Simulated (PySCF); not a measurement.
# One shape, several levels: doublet [SeO2]+

Wanted: a comparison of 6 runs (UHF/STO-3G, U-wB97X/def2-TZVPP, UB2PLYP/def2-TZVPP, UCAM-B3LYP/def2-TZVPP, UM06-2X/def2-TZVPP, UM06-L/def2-TZVPP) of doublet [SeO2]+. Input form: a Python script.

The results are computed with PySCF 2.14.0.

2 further runs of the same task are left out: 2 set aside as unsound or not needed.

## Step 1: Starting point

[SeO2]+: 3 atoms, total charge +1, spin state doublet. As SMILES of the parent species, `O=[Se]=O`. The shape comes from GFN2-xTB, which is rough for such elements, and wasn't checked as a minimum. That shape belongs to the parent species and isn't relaxed for this state.

Bond lengths: O1–Se2 1.567 Å, Se2–O3 1.568 Å. Angles: O1–Se2–O3 109.3°.

## Step 2: The energy at UHF/STO-3G (run 1)

The input, geometry.xyz:

```xyz
3
O2Se
O      0.451050    -1.230020     0.101400
Se    -0.535420    -0.070350    -0.271180
O      0.084370     1.300380     0.169780
```

The input, input.py:

```python
from pyscf import gto, scf

system = gto.M(
    atom='geometry.xyz',
    verbose=3,
    max_memory=1860,
    basis='sto-3g',
    spin=1,
    charge=1,
)

mf = scf.UHF(system)
mf.conv_tol = 1e-10
mf.kernel()
if not mf.converged:
    mf = mf.newton().run(mf.mo_coeff, mf.mo_occ)

energy = mf.e_tot
print('E = %.10f Eh' % energy)
```

Command:

```bash
$ OMP_NUM_THREADS=1 python input.py
```

What it wrote:

```text
converged SCF energy = -2520.71985388271  <S^2> = 0.88230727  2S+1 = 2.1281985
E = -2520.7198538827 Eh
```

It took 0.78 s on 1 thread of Arm Neoverse V1, shared host; peak memory 0.099 GiB.

## Step 3: A single-point energy at U-wB97X/def2-TZVPP (run 2)

The input, input.py:

```python
from pyscf import gto, dft

mol = gto.M(
    atom='O 0.451050 -1.230020 0.101400; Se -0.535420 -0.070350 -0.271180; O 0.084370 1.300380 0.169780',
    spin=1,
    charge=1,
    basis='def2-tzvpp',
    verbose=4,
    max_memory=1860,
)

mf = dft.UKS(mol)
mf.xc = 'wb97x'
mf.grids.level = 5
mf.conv_tol = 1e-10
mf.kernel()
if not mf.converged:
    mf = mf.newton().run(mf.mo_coeff, mf.mo_occ)

e_tot = mf.e_tot
print(f'total energy: {e_tot:.8f} hartree')
```

Command:

```bash
$ OMP_NUM_THREADS=1 python input.py
```

What it wrote:

```text
PySCF version 2.14.0

[... 132 lines left out ...]
converged SCF energy = -2551.54860520725  <S^2> = 0.77380533  2S+1 = 2.0236653
total energy: -2551.54860521 hartree
```

Run time: 2.1 min. Hardware: 1 thread of Arm Neoverse V1, shared host; peak memory 0.59 GiB.

## Step 4: A single-point energy at UB2PLYP/def2-TZVPP (run 3)

The input, calc.py:

```python
from pyscf import gto, dft, mp

mol = gto.Mole()
mol.atom = '''
O      0.852361    -2.324401     0.191618
Se    -1.011797    -0.132942    -0.512456
O      0.159436     2.457362     0.320838
'''
mol.spin = 1
mol.charge = 1
mol.basis = 'def2-tzvpp'
mol.verbose = 3
mol.unit = 'bohr'
mol.max_memory = 1860
mol.build()

mf = dft.UKS(mol, xc='0.53*HF + 0.47*B88, 0.73*LYP')
mf.grids.level = 5
mf.conv_tol = 1e-10
mf.kernel()
if not mf.converged:
    mf = mf.newton().run(mf.mo_coeff, mf.mo_occ)

pt = mp.MP2(mf, frozen=11).run()
e_tot = mf.e_tot + 0.27 * pt.e_corr
print('PT2 part  %.8f' % (0.27 * pt.e_corr))
print('E = %.10f Eh' % e_tot)
```

Command:

```bash
$ OMP_NUM_THREADS=1 python calc.py
```

What it wrote:

```text
converged SCF energy = -2550.84869018712  <S^2> = 0.80094541  2S+1 = 2.0503126
E(UMP2) = -2551.79691213464  E_corr = -0.948221947521001
E(SCS-UMP2) = -2551.74287268094  E_corr = -0.894182493826661
PT2 part  -0.25601993
E = -2551.1047101129 Eh
```

Run time: 48 s. Hardware: 1 thread of Arm Neoverse V1, shared host; peak memory 0.58 GiB.

Runs 4 to 5 aren't shown in full; the table further down has their settings and results.

## Step 5: The energy at UM06-L/def2-TZVPP (run 6)

The input, run.py:

```python
from pyscf import gto, dft

mol = gto.Mole()
mol.atom = '''
O      0.852361    -2.324401     0.191618
Se    -1.011797    -0.132942    -0.512456
O      0.159436     2.457362     0.320838
'''
mol.verbose = 4
mol.spin = 1
mol.charge = 1
mol.max_memory = 1860
mol.unit = 'bohr'
mol.basis = 'def2-tzvpp'
mol.build()

ks = dft.UKS(mol, xc='m06-l')
ks.grids.level = 5
ks.conv_tol = 1e-10
ks.kernel()
if not ks.converged:
    ks = ks.newton().run(ks.mo_coeff, ks.mo_occ)

e_tot = ks.e_tot
print(f'total energy: {e_tot:.8f} hartree')
```

Command:

```bash
$ OMP_NUM_THREADS=1 python run.py
```

What it wrote:

```text
PySCF version 2.14.0

[... 52 lines left out ...]
WARN: HOMO -0.3517778066971 >= LUMO -0.351777806697093
[... 66 lines left out ...]
SCF not converged.
SCF energy = -2551.49051893193 after 50 cycles  <S^2> = 0.7599277  2S+1 = 2.0099032
[... 56 lines left out ...]
converged SCF energy = -2551.49051893516  <S^2> = 0.7599277  2S+1 = 2.0099032
total energy: -2551.49051894 hartree
```

Run time: 2.6 min. Hardware: 1 thread of Arm Neoverse V1, shared host; peak memory 0.85 GiB.

## Step 6: The series

```tsv
run	level	integration grid	frozen core orbitals	energy (Eh)	HOMO energy (eV)	LUMO energy (eV)	⟨S²⟩	wall time
1	UHF/STO-3G	–	–	-2520.719854	-16.92	-6.79	0.882	0.78 s
2	U-wB97X/def2-TZVPP	5	–	-2551.548605	-19.51	-12.37	0.774	2.1 min
3	UB2PLYP/def2-TZVPP	5	11	-2551.104710	-18.21	-12.81	0.801	48 s
4	UCAM-B3LYP/def2-TZVPP	5	–	-2551.630783	-18.60	-13.42	0.773	99 s
5	UM06-2X/def2-TZVPP	5	–	-2551.507658	-18.68	-13.65	0.778	1.9 min
6	UM06-L/def2-TZVPP	5	–	-2551.490519	-15.82	-15.19	0.760	2.6 min
```

## Step 7: Summary of results

| quantity | value |
| --- | --- |
| run 6: total energy | -2551.49052 Eh |
| run 6: HOMO energy (highest over α and β) | -15.82 eV |
| run 6: LUMO energy (lowest over α and β) | -15.19 eV |
| run 6: ⟨S²⟩ | 0.760 |

What this shows: Totals of different functionals can't be ranked against each other. In run 1 the basis is minimal, so the values are rough. Spin contamination of the reference: run 1 ⟨S²⟩ = 0.88. All runs together took 9.1 min, the longest 2.6 min.
